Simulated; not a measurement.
# Ta3SiC2: one candidate of a structure search, part 2 of 3

Aim: relax a trial structure of Ta3SiC2 and see where it ends.

DFT PBE, scalar-relativistic, plane waves, PAW. The steps go on from the part before.

**4. Another rough relaxation**

The end of the coarse run is made exact in the group found at a tolerance of 0.06 Å and reduced to its primitive cell.

File input.yaml:

```yaml
crystal:
  lattice:
    - [2.8505683263, 0.0, 0.0]
    - [0.0, 2.8505683263, 0.0]
    - [0.0, 0.0, 10.3283652721]
  atoms:
    - { symbol: Ta, position: [0.0, 0.0, 0.7563697438] }
    - { symbol: Ta, position: [0.0, 0.0, 0.2436302562] }
    - { symbol: Ta, position: [0.0, 0.0, 0.5] }
    - { symbol: Si, position: [0.0, 0.0, 0.0] }
    - { symbol: C, position: [0.5, 0.5, 0.3557351516] }
    - { symbol: C, position: [0.5, 0.5, 0.6442648484] }
basis:
  ecutwfc: 420
kpoints:
  mp_grid: { grid: [6, 6, 2] }
hamiltonian:
  xc: pbe
scf:
  occupations: { method: gaussian, width: 0.1 }
  lower_state_search: "off"
output:
  forces: true
  stress: true
  eigenvalues: true
relax:
  adjacent_minimum: "off"
  f_tol: 0.04
  max_steps: 70
  cell: { stress_tol: 0.4 }
```

Run with:

```
$ dft run input.yaml --threads 1 --pin off --max-ram 2560MiB --backend cpu --events-out ev --progress --plain --runs-dir out
```

Output:

```text
Warning: RAYON_NUM_THREADS=1 ignored (pool sized by the plan → 1); use --threads N
Engine: dft, aarch64-unknown-linux-gnu
Pseudopotentials: kind: paw
Pseudopotential: Ta, paw, valence charge 13, recommended cutoff 420 eV (normal), Ta.paw
Pseudopotential: Si, paw, valence charge 4, recommended cutoff 420 eV (normal), Si.paw
Pseudopotential: C, paw, valence charge 4, recommended cutoff 420 eV (normal), C.paw
Functional definition: PBE
  parameter kappa = 0.804
  parameter beta = 0.06672455060314922
  exchange = pbe_x(kappa = kappa, mu = beta*pi^2/3)
  correlation = pbe_c(beta = beta)
Crystal: 6 atoms, lattice volume = 83.926 Å³
Basis set: ecut = 420 eV, 1631 PW (Γ), exchange–correlation on 40×40×144 points (8 copies of the dense FFT grid, shifted against one another)
Bands: 32, of which v1, the nominal top of the filled ones, is band 26 counted from 1 (25 counted from 0)
Symmetry: 16 space group operations
Space group: P4/mmm (ITA 123), of the structure as read, at distance tolerance 4.4e-5 Å
k-points: 20 of 72
Non-local potential: Ta, projectors of the file, l = 0: 3, l = 1: 2, l = 2: 2, l = 3: 1
Non-local potential: Si, projectors of the file, l = 0: 2, l = 1: 2, l = 2: 2
Non-local potential: C, projectors of the file, l = 0: 2, l = 1: 2, l = 2: 1
PAW form: soft (Blöchl's): semilocal exchange-correlation on the pseudo side does not see the compensation charge
PAW one-centre angular grid: Ta, 590 points (default); XC on 64 Gauss nodes
PAW one-centre angular grid: Si, 110 points (default); XC on 64 Gauss nodes
PAW one-centre angular grid: C, 110 points (default); XC on 64 Gauss nodes
Initial density: superposition of atomic densities (neutral atoms: chi_scale 0, normalization atom), corrected by the library's trained network
Initial wavefunctions: pseudopotential atomic-orbital guess
Functional: x = pbe(κ = 0.804, μ = 0.2195149727645171), c = pbe(β = 0.06672455060314922)
SCF iter   1: F=—  HF=-30932.239492 eV  |F-HF|=—  |Δ(HF+E_count)|=         —  Δρ=2.18e-2  dr2=4.84e0  ethr=1.77e-3  ⟨swp⟩=5.9  Hψ=2733  notcnv=0
preconditioner: auto → Kerker (q_TF=auto, 2.511 Å⁻¹)  [metal: Δε(μ)=0.044 eV  Ē_g=6.775 eV  σ=0.100 eV  W_gap=0.24  n_scr=20 (ndim 8)  ℏωp=21.1 eV  f_vac=0.000  D(μ)=3.16/eV (n_scr^D=28)]
SCF iter   2: F=—  HF=-30931.984880 eV  |F-HF|=—  |Δ(HF+E_count)|=   2.55e-1  Δρ=9.82e-3  dr2=1.33e0  ethr=1.77e-3  ⟨swp⟩=1.9  Hψ=850  notcnv=0  defer=16
SCF iter   3: F=—  HF=-30931.894904 eV  |F-HF|=—  |Δ(HF+E_count)|=   9.00e-2  Δρ=3.83e-3  dr2=9.06e-2  ethr=1.77e-3  ⟨swp⟩=2.1  Hψ=751  notcnv=0  defer=19
SCF iter   4: F=—  HF=-30931.884788 eV  |F-HF|=—  |Δ(HF+E_count)|=   1.01e-2  Δρ=2.22e-3  dr2=1.47e-2  ethr=1.78e-4  ⟨swp⟩=1.4  Hψ=795  notcnv=0  defer=30
SCF iter   5: F=—  HF=-30931.883458 eV  |F-HF|=—  |Δ(HF+E_count)|=   1.33e-3  Δρ=8.68e-4  dr2=8.42e-4  ethr=2.89e-5  ⟨swp⟩=2.0  Hψ=755  notcnv=0  defer=30
SCF iter   6: F=—  HF=-30931.883346 eV  |F-HF|=—  |Δ(HF+E_count)|=   1.12e-4  Δρ=1.89e-4  dr2=1.30e-4  ethr=1.65e-6  ⟨swp⟩=2.0  Hψ=866  notcnv=0  defer=29
SCF iter   7: F=—  HF=-30931.883341 eV  |F-HF|=—  |Δ(HF+E_count)|=   5.08e-6  Δρ=7.09e-5  dr2=1.45e-5  ethr=2.55e-7  ⟨swp⟩=1.8  Hψ=642  notcnv=0  defer=29
SCF iter   8: F=—  HF=-30931.883425 eV  |F-HF|=—  |Δ(HF+E_count)|=   8.45e-5  Δρ=1.73e-5  dr2=4.83e-7  ethr=2.83e-8  ⟨swp⟩=2.0  Hψ=665  notcnv=0  defer=29
SCF iter   9: F=-30931.883425 eV  HF=-30931.883425 eV  |F-HF|=4.46e-8  |Δ(HF+E_count)|=   4.94e-8  Δρ=4.74e-6  dr2=6.48e-8  ethr=1.96e-10  ⟨swp⟩=11.2  Hψ=2798  notcnv=0
SCF 1 converged in 9 iterations: F = -30931.883425 eV  dr2 = 6.48e-8
relax step   1: F+E_penalty+E_count = -30931.88342509 eV  Δ(F+E_penalty+E_count) = +0.000e0 eV  max|allowed force component| = 3.614e-1 eV/Å  Δτ_max = 0.0000 Å  P = -0.662 GPa  Ω = 83.926 Å³  (9 SCF iters, dr2 threshold 1.00e-7 eV, accepted)
Crystal: 6 atoms, lattice volume = 83.089 Å³
Basis set: ecut = 420 eV, 1647 PW (Γ), exchange–correlation on 40×40×144 points (8 copies of the dense FFT grid, shifted against one another)
Initial density: handed on by an earlier stage of this run
Initial wavefunctions: those handed on with the density
iter 1 solved again at ethr=9.30e-5 eV; its pass at ethr=3.10e-3 eV (dr2=4.74e-2 eV) is discarded
SCF iter   1: F=—  HF=-30931.890652 eV  |F-HF|=—  |Δ(HF+E_count)|=         —  Δρ=6.69e-3  dr2=4.81e-2  ethr=9.30e-5  ⟨swp⟩=1.2  Hψ=3692  notcnv=0
preconditioner: auto → Kerker (q_TF=auto, 2.515 Å⁻¹)  [metal: Δε(μ)=0.053 eV  Ē_g=6.681 eV  σ=0.100 eV  W_gap=0.29  n_scr=20 (ndim 8)  ℏωp=21.2 eV  f_vac=0.000  D(μ)=2.99/eV (n_scr^D=28)]
SCF iter   2: F=—  HF=-30931.882907 eV  |F-HF|=—  |Δ(HF+E_count)|=   7.74e-3  Δρ=3.76e-3  dr2=1.47e-2  ethr=9.30e-5  ⟨swp⟩=1.0  Hψ=640  notcnv=0
SCF iter   3: F=—  HF=-30931.878952 eV  |F-HF|=—  |Δ(HF+E_count)|=   3.95e-3  Δρ=4.90e-4  dr2=4.45e-4  ethr=2.88e-5  ⟨swp⟩=2.4  Hψ=933  notcnv=0
SCF iter   4: F=—  HF=-30931.878971 eV  |F-HF|=—  |Δ(HF+E_count)|=   1.84e-5  Δρ=1.93e-4  dr2=3.28e-5  ethr=8.72e-7  ⟨swp⟩=2.5  Hψ=925  notcnv=0
SCF iter   5: F=—  HF=-30931.878967 eV  |F-HF|=—  |Δ(HF+E_count)|=   3.60e-6  Δρ=4.97e-5  dr2=7.10e-6  ethr=6.44e-8  ⟨swp⟩=2.1  Hψ=904  notcnv=0
SCF iter   6: F=-30931.878966 eV  HF=-30931.878967 eV  |F-HF|=4.54e-7  |Δ(HF+E_count)|=   4.83e-7  Δρ=1.28e-5  dr2=5.84e-7  ethr=1.18e-9  ⟨swp⟩=5.2  Hψ=2830  notcnv=0
SCF 2 converged in 6 iterations: F = -30931.878966 eV  dr2 = 5.84e-7
relax step   2: F+E_penalty+E_count = -30931.87896620 eV  Δ(F+E_penalty+E_count) = +4.459e-3 eV  max|allowed force component| = 4.195e-1 eV/Å  Δτ_max = 0.0325 Å  P = +0.815 GPa  Ω = 83.089 Å³  energy of the carried Pulay correction = +7.968e-4 eV  (6 SCF iters, dr2 threshold 6.00e-7 eV, rejected (line search))
Crystal: 6 atoms, lattice volume = 83.874 Å³
Basis set: ecut = 420 eV, 1639 PW (Γ), exchange–correlation on 40×40×144 points (8 copies of the dense FFT grid, shifted against one another)
iter 1 solved again at ethr=6.30e-5 eV; its pass at ethr=3.10e-3 eV (dr2=3.21e-2 eV) is discarded
SCF iter   1: F=—  HF=-30931.919841 eV  |F-HF|=—  |Δ(HF+E_count)|=         —  Δρ=3.85e-3  dr2=3.30e-2  ethr=6.30e-5  ⟨swp⟩=1.1  Hψ=3310  notcnv=0
preconditioner: auto → Kerker (q_TF=auto, 2.511 Å⁻¹)  [metal: Δε(μ)=0.047 eV  Ē_g=6.657 eV  σ=0.100 eV  W_gap=0.26  n_scr=20 (ndim 8)  ℏωp=21.1 eV  f_vac=0.000  D(μ)=3.24/eV (n_scr^D=28)]
SCF iter   2: F=—  HF=-30931.916712 eV  |F-HF|=—  |Δ(HF+E_count)|=   3.13e-3  Δρ=2.15e-3  dr2=5.64e-3  ethr=6.30e-5  ⟨swp⟩=1.1  Hψ=642  notcnv=0
SCF iter   3: F=—  HF=-30931.915499 eV  |F-HF|=—  |Δ(HF+E_count)|=   1.21e-3  Δρ=5.30e-4  dr2=1.04e-3  ethr=1.11e-5  ⟨swp⟩=2.6  Hψ=952  notcnv=0
SCF iter   4: F=—  HF=-30931.915389 eV  |F-HF|=—  |Δ(HF+E_count)|=   1.10e-4  Δρ=1.26e-4  dr2=1.57e-5  ethr=2.05e-6  ⟨swp⟩=1.8  Hψ=709  notcnv=0
SCF iter   5: F=—  HF=-30931.915459 eV  |F-HF|=—  |Δ(HF+E_count)|=   7.04e-5  Δρ=6.02e-5  dr2=5.02e-6  ethr=3.08e-8  ⟨swp⟩=2.0  Hψ=920  notcnv=0
SCF iter   6: F=—  HF=-30931.915461 eV  |F-HF|=—  |Δ(HF+E_count)|=   1.63e-6  Δρ=1.25e-5  dr2=3.70e-7  ethr=9.85e-9  ⟨swp⟩=2.0  Hψ=887  notcnv=0
SCF iter   7: F=—  HF=-30931.915461 eV  |F-HF|=—  |Δ(HF+E_count)|=  6.80e-10  Δρ=3.20e-6  dr2=2.25e-8  ethr=7.26e-10  ⟨swp⟩=1.3  Hψ=648  notcnv=0
SCF iter   8: F=-30931.915461 eV  HF=-30931.915461 eV  |F-HF|=3.57e-10  |Δ(HF+E_count)|=  3.35e-10  Δρ=8.28e-7  dr2=1.01e-9  ethr=7.53e-12  ⟨swp⟩=5.5  Hψ=2333  notcnv=0
SCF 3 converged in 8 iterations: F = -30931.915461 eV  dr2 = 1.01e-9
relax step   3: F+E_penalty+E_count = -30931.91546084 eV  Δ(F+E_penalty+E_count) = -3.204e-2 eV  max|allowed force component| = 1.255e-1 eV/Å  Δτ_max = 0.0216 Å  P = -0.439 GPa  Ω = 83.874 Å³  energy of the carried Pulay correction = +4.934e-5 eV  (8 SCF iters, accepted)
Crystal: 6 atoms, lattice volume = 83.673 Å³
iter 1 solved again at ethr=1.55e-5 eV; its pass at ethr=3.10e-3 eV (dr2=7.89e-3 eV) is discarded
SCF iter   1: F=—  HF=-30931.918596 eV  |F-HF|=—  |Δ(HF+E_count)|=         —  Δρ=1.80e-3  dr2=7.82e-3  ethr=1.55e-5  ⟨swp⟩=1.2  Hψ=2692  notcnv=0
preconditioner: auto → Kerker (q_TF=auto, 2.512 Å⁻¹)  [metal: Δε(μ)=0.051 eV  Ē_g=6.672 eV  σ=0.100 eV  W_gap=0.28  n_scr=20 (ndim 8)  ℏωp=21.1 eV  f_vac=0.000  D(μ)=3.42/eV (n_scr^D=28)]
SCF iter   2: F=—  HF=-30931.917986 eV  |F-HF|=—  |Δ(HF+E_count)|=   6.09e-4  Δρ=8.96e-4  dr2=1.94e-3  ethr=1.53e-5  ⟨swp⟩=1.0  Hψ=640  notcnv=0
SCF iter   3: F=—  HF=-30931.917745 eV  |F-HF|=—  |Δ(HF+E_count)|=   2.42e-4  Δρ=2.04e-4  dr2=2.27e-4  ethr=3.81e-6  ⟨swp⟩=1.4  Hψ=662  notcnv=0
SCF iter   4: F=—  HF=-30931.917802 eV  |F-HF|=—  |Δ(HF+E_count)|=   5.74e-5  Δρ=8.41e-5  dr2=1.49e-5  ethr=4.45e-7  ⟨swp⟩=1.4  Hψ=651  notcnv=0
SCF iter   5: F=—  HF=-30931.917800 eV  |F-HF|=—  |Δ(HF+E_count)|=   1.46e-6  Δρ=2.61e-5  dr2=1.21e-6  ethr=2.92e-8  ⟨swp⟩=2.0  Hψ=813  notcnv=0
SCF iter   6: F=-30931.917800 eV  HF=-30931.917800 eV  |F-HF|=1.93e-7  |Δ(HF+E_count)|=   5.06e-8  Δρ=1.21e-5  dr2=2.42e-7  ethr=1.18e-9  ⟨swp⟩=6.0  Hψ=2533  notcnv=0
SCF 4 converged in 6 iterations: F = -30931.917800 eV  dr2 = 2.42e-7
relax step   4: F+E_penalty+E_count = -30931.91780019 eV  Δ(F+E_penalty+E_count) = -2.339e-3 eV  max|allowed force component| = 4.223e-2 eV/Å  Δτ_max = 0.0155 Å  P = +0.317 GPa  Ω = 83.673 Å³  energy of the carried Pulay correction = +2.401e-4 eV  (6 SCF iters, dr2 threshold 6.00e-7 eV, accepted)
Crystal: 6 atoms, lattice volume = 84.016 Å³
iter 1 solved again at ethr=5.17e-6 eV; its pass at ethr=3.10e-3 eV (dr2=2.64e-3 eV) is discarded
SCF iter   1: F=—  HF=-30931.917793 eV  |F-HF|=—  |Δ(HF+E_count)|=         —  Δρ=8.59e-4  dr2=2.58e-3  ethr=5.17e-6  ⟨swp⟩=1.8  Hψ=2834  notcnv=0
preconditioner: auto → Kerker (q_TF=auto, 2.510 Å⁻¹)  [metal: Δε(μ)=0.032 eV  Ē_g=6.648 eV  σ=0.100 eV  W_gap=0.18  n_scr=20 (ndim 8)  ℏωp=21.1 eV  f_vac=0.000  D(μ)=3.55/eV (n_scr^D=28)]
SCF iter   2: F=—  HF=-30931.917621 eV  |F-HF|=—  |Δ(HF+E_count)|=   1.72e-4  Δρ=3.33e-4  dr2=1.96e-4  ethr=5.05e-6  ⟨swp⟩=1.0  Hψ=640  notcnv=0
SCF iter   3: F=—  HF=-30931.917682 eV  |F-HF|=—  |Δ(HF+E_count)|=   6.11e-5  Δρ=1.38e-4  dr2=3.42e-5  ethr=3.84e-7  ⟨swp⟩=1.4  Hψ=648  notcnv=0
SCF iter   4: F=—  HF=-30931.917678 eV  |F-HF|=—  |Δ(HF+E_count)|=   4.51e-6  Δρ=3.03e-5  dr2=1.22e-6  ethr=6.71e-8  ⟨swp⟩=2.5  Hψ=892  notcnv=0
SCF iter   5: F=-30931.917677 eV  HF=-30931.917678 eV  |F-HF|=7.10e-8  |Δ(HF+E_count)|=   1.80e-7  Δρ=1.19e-5  dr2=1.40e-7  ethr=1.05e-9  ⟨swp⟩=5.8  Hψ=2536  notcnv=0
SCF 5 converged in 5 iterations: F = -30931.917677 eV  dr2 = 1.40e-7
relax step   5: F+E_penalty+E_count = -30931.91767749 eV  Δ(F+E_penalty+E_count) = +1.227e-4 eV  max|allowed force component| = 2.967e-2 eV/Å  Δτ_max = 0.0046 Å  P = -0.370 GPa  Ω = 84.016 Å³  energy of the carried Pulay correction = -8.546e-5 eV  (5 SCF iters, dr2 threshold 5.36e-7 eV, accepted)
Crystal: 6 atoms, lattice volume = 83.879 Å³
iter 1 solved again at ethr=3.49e-7 eV; its pass at ethr=3.10e-3 eV (dr2=1.78e-4 eV) is discarded
SCF iter   1: F=—  HF=-30931.917954 eV  |F-HF|=—  |Δ(HF+E_count)|=         —  Δρ=2.60e-4  dr2=1.80e-4  ethr=3.49e-7  ⟨swp⟩=2.1  Hψ=3146  notcnv=0
preconditioner: auto → Kerker (q_TF=auto, 2.511 Å⁻¹)  [metal: Δε(μ)=0.029 eV  Ē_g=6.658 eV  σ=0.100 eV  W_gap=0.16  n_scr=20 (ndim 8)  ℏωp=21.1 eV  f_vac=0.000  D(μ)=3.65/eV (n_scr^D=28)]
SCF iter   2: F=—  HF=-30931.918020 eV  |F-HF|=—  |Δ(HF+E_count)|=   6.68e-5  Δρ=8.62e-5  dr2=4.48e-5  ethr=3.49e-7  ⟨swp⟩=1.9  Hψ=710  notcnv=0
SCF iter   3: F=—  HF=-30931.918016 eV  |F-HF|=—  |Δ(HF+E_count)|=   4.09e-6  Δρ=3.82e-5  dr2=8.35e-6  ethr=8.79e-8  ⟨swp⟩=1.2  Hψ=645  notcnv=0
SCF iter   4: F=—  HF=-30931.918015 eV  |F-HF|=—  |Δ(HF+E_count)|=   1.07e-6  Δρ=1.74e-5  dr2=6.65e-7  ethr=1.64e-8  ⟨swp⟩=1.9  Hψ=770  notcnv=0
SCF iter   5: F=-30931.918015 eV  HF=-30931.918015 eV  |F-HF|=4.24e-8  |Δ(HF+E_count)|=   8.60e-8  Δρ=6.42e-6  dr2=6.45e-8  ethr=1.18e-9  ⟨swp⟩=4.7  Hψ=2162  notcnv=0
SCF 6 converged in 5 iterations: F = -30931.918015 eV  dr2 = 6.45e-8
relax step   6: F+E_penalty+E_count = -30931.91801520 eV  Δ(F+E_penalty+E_count) = -3.377e-4 eV  max|allowed force component| = 4.209e-3 eV/Å  Δτ_max = 0.0006 Å  P = -0.012 GPa  Ω = 83.879 Å³  energy of the carried Pulay correction = +4.419e-5 eV  (5 SCF iters, dr2 threshold 6.00e-7 eV, accepted)
Initial wavefunctions: pseudopotential atomic-orbital guess (no wavefunctions were taken with the density)
iter 1 solved again at ethr=2.46e-7 eV; its pass at ethr=3.10e-3 eV (dr2=1.25e-4 eV) is discarded
SCF iter   1: F=—  HF=-30931.917924 eV  |F-HF|=—  |Δ(HF+E_count)|=         —  Δρ=8.83e-5  dr2=2.40e-7  ethr=2.46e-7  ⟨swp⟩=3.3  Hψ=4337  notcnv=0
preconditioner: auto → Kerker (q_TF=auto, 2.511 Å⁻¹)  [metal: Δε(μ)=0.030 eV  Ē_g=6.657 eV  σ=0.100 eV  W_gap=0.17  n_scr=20 (ndim 8)  ℏωp=21.1 eV  f_vac=0.000  D(μ)=3.65/eV (n_scr^D=28)]
SCF iter   2: F=—  HF=-30931.918025 eV  |F-HF|=—  |Δ(HF+E_count)|=   1.01e-4  Δρ=4.51e-5  dr2=6.56e-8  ethr=4.70e-10  ⟨swp⟩=2.5  Hψ=1021  notcnv=0
SCF iter   3: F=—  HF=-30931.918031 eV  |F-HF|=—  |Δ(HF+E_count)|=   5.83e-6  Δρ=3.15e-6  dr2=4.61e-9  ethr=1.29e-10  ⟨swp⟩=2.1  Hψ=834  notcnv=0
SCF iter   4: F=-30931.918031 eV  HF=-30931.918031 eV  |F-HF|=1.22e-9  |Δ(HF+E_count)|=   1.85e-8  Δρ=8.83e-7  dr2=2.60e-9  ethr=7.53e-12  ⟨swp⟩=5.7  Hψ=2309  notcnv=0
SCF 7 converged in 4 iterations: F = -30931.918031 eV  dr2 = 2.60e-9
relax step   7: F+E_penalty+E_count = -30931.91803090 eV  Δ(F+E_penalty+E_count) = -1.570e-5 eV  max|allowed force component| = 4.449e-3 eV/Å  Δτ_max = 0.0000 Å  P = -0.011 GPa  Ω = 83.879 Å³  stress off target by 5.36e-2 GPa  SCF on the basis re-selected at this cell (its energy is not comparable with the rows above)  (4 SCF iters)
basis re-selected at this cell: Δ(F+E_penalty+E_count) = -1.570e-5 eV, ΔP = +0.001 GPa vs the last step (what re-selecting the basis moved, of the pressure what is left beyond the Pulay correction that the steps carried, after the strain that the cell walked since its last selection, with what the two solves' SCF thresholds leave and, on support functions, any second-order correction that the steps lacked; it is no measure of the basis error at this ecutwfc). This SCF's stress stands 5.36e-2 GPa from its target on what of the cell is left free (relax.cell.stress_tol is 4.00e-1 GPa) and its largest allowed force component is 4.45e-3 eV/Å (relax.f_tol is 4.00e-2 eV/Å): within both
SCF converged after 4 iterations
Free energy (F): -30931.918031 eV
Harris-Foulkes:  -30931.918031 eV  (|F-HF|=1.22e-9)
Internal energy: -30931.899758 eV  (E = F + TS)
E sigma→0 (E₀):  -30931.908894 eV
Entropy (-TS):   -0.018273 eV (-3.046 meV/atom)
Fermi energy:    15.588254 eV
--- Per-component energies (eV) ---
  E_band       = -343.790725
  E_kinetic    = 1316.052116
  E_local      = -3883.611417  (includes V_loc(G=0)·N_el)
  E_nonlocal   = 124.990528
  E_hartree    = 1616.332872
  E_xc         = -807.361675
  E_vxc        = -779.047000  (∫ρ·V_xc dr)
  E_paw        = -25900.942540  (= ΣΔE_a)
  E_vpaw       = -354.838346  (= ΣTr[D̂ρ^β])
  E_aug_tail   = 0.000531  (compensation charges beyond the density's cutoff)
  E_ewald      = -3397.360172
  E_smearing   = -0.018273  (= −TS)
  E_closure    = 0.000000  (closes the sum)
  Σ components = -30931.918031   (vs F -30931.918031, Δ=0.00e0)
--- Forces (eV/Å), atoms counted from 1 ---
  atom   1  Ta     0.00000000     0.00000000    -0.00444879
  atom   2  Ta     0.00000000     0.00000000     0.00444879
  atom   3  Ta    -0.00000000     0.00000000     0.00000000
  atom   4  Si     0.00000000     0.00000000     0.00000000
  atom   5  C      0.00000000     0.00000000    -0.00199393
  atom   6  C      0.00000000     0.00000000     0.00199393
  max |Σ_I F_I| component: 2.22e-31 eV/Å
--- Stress (GPa, compression-positive) ---
        0.010264       0.000000       0.000000
        0.000000       0.010264       0.000000
        0.000000       0.000000      -0.053566
  P = ⅓ Tr σ = -0.0110 GPa (-0.110 kbar)
--- Band table (eV; the first three rows and the last of 20) ---
  k-point 0: bands = ["-52.1756", "-51.9490", "-51.9404", "-19.3550", "-18.7215", "-18.2852", "-18.2852", "-18.2214", "-18.0848", "-18.0848", "-18.0667", "-18.0667", "2.6071", "3.7596", "5.6084", "8.6515", "10.7657", "11.7793", "12.6258", "12.9223", "13.1527", "13.7392", "13.9253", "13.9253", "14.9374", "14.9374", "17.9543", "19.2446", "20.0679", "20.0679", "20.1395", "20.1395"]
  k-point 1: bands = ["-52.1756", "-51.9491", "-51.9404", "-19.3557", "-18.7193", "-18.2852", "-18.2852", "-18.2228", "-18.0848", "-18.0848", "-18.0667", "-18.0667", "2.6492", "3.6550", "5.7509", "8.4283", "11.1583", "11.4156", "12.6308", "13.1399", "13.1567", "13.7480", "13.9184", "13.9184", "14.9521", "14.9521", "17.7281", "19.5401", "19.6656", "19.6656", "20.2708", "20.3723"]
  k-point 2: bands = ["-52.1614", "-51.9346", "-51.9261", "-19.3208", "-18.6950", "-18.5217", "-18.3262", "-18.3023", "-18.2643", "-18.1997", "-18.0628", "-18.0457", "3.1366", "4.1061", "6.0380", "9.3945", "10.6112", "12.0619", "12.0891", "12.9113", "13.1361", "14.1215", "14.2667", "14.6215", "14.7312", "14.7555", "17.4973", "17.6740", "18.6287", "18.7958", "18.8597", "19.8562"]
  k-point 19: bands = ["-52.0632", "-51.8347", "-51.8268", "-19.0896", "-19.0584", "-19.0584", "-18.8609", "-18.8609", "-18.8261", "-18.8261", "-18.4973", "-18.0543", "5.1991", "5.8981", "9.5308", "9.5308", "9.8941", "10.8063", "10.8063", "11.7076", "13.1719", "13.2862", "13.5886", "13.5886", "17.1587", "17.1587", "17.5010", "18.0955", "18.0955", "18.2101", "18.6177", "18.7531"]
--- Relaxed structure (6 steps of the walk, 5 accepted, 1 SCFs on fresh bases) ---
  F+E_penalty+E_count = -30931.91803090 eV   max|allowed force component| = 4.449e-3 eV/Å   (the final SCF, on the basis selected at the relaxed cell)
  cell:  # Å, volume = 83.8790 Å³
    - [2.837338628381207, 7.837071189894775e-36, 0.0]
    - [7.837071189894775e-36, 2.837338628381207, 0.0]
    - [0.0, 0.0, 10.419117377376663]
  atoms:
    - { symbol: Ta, position: [-3.96198699032404e-34, 6.932796819389222e-35, 0.7554274005694123] }
    - { symbol: Ta, position: [-2.948211847522085e-34, 6.932796819389222e-35, 0.2445725994305878] }
    - { symbol: Ta, position: [5.497165196321078e-34, -3.2049546086303254e-35, 0.5] }
    - { symbol: Si, position: [9.195893949106569e-36, -3.201655633222574e-35, 3.499108664737934e-21] }
    - { symbol: C, position: [0.5, 0.5, 0.35174902125242585] }
    - { symbol: C, position: [0.5, 0.5, 0.6482509787475742] }
```

Wall time 19 s (1 thread of Arm Neoverse V2, shared host); peak memory 0.36 GiB.

Step by step:

| step | energy from step 1 (eV/cell) | largest force component (eV/Å) | pressure (GPa) | volume (Å³) |
| --- | --- | --- | --- | --- |
| 1 | 0.0000 | 0.3614 | -0.66 | 83.93 |
| 2 | 0.0045 | 0.4195 | 0.82 | 83.09 |
| 3 | -0.0320 | 0.1255 | -0.44 | 83.87 |
| 4 | -0.0344 | 0.0422 | 0.32 | 83.67 |
| 5 | -0.0343 | 0.0297 | -0.37 | 84.02 |
| 6 | -0.0346 | 0.0042 | -0.01 | 83.88 |
| 7 | -0.0346 | 0.0044 | -0.01 | 83.88 |

Step 1 is the start. Step 7 repeats the geometry before it on a plane-wave basis chosen anew for that cell, so its energy need not be comparable with the rows above. Step 2 was tried and not accepted.

|  | before | after | change |
| --- | --- | --- | --- |
| a (Å) | 2.851 | 2.837 | -0.5 % |
| b (Å) | 2.851 | 2.837 | -0.5 % |
| c (Å) | 10.328 | 10.419 | +0.9 % |
| volume (Å³/atom) | 13.99 | 13.98 | -0.1 % |
| shortest distance (Å) | 2.325 | 2.296 | -1.2 % |
| space group (0.01 Å) | P4/mmm | P4/mmm | same |

The run keeps the 16 symmetry operations of the start, so it could not have lowered the symmetry.

(Part 2 of 3 ends here.)
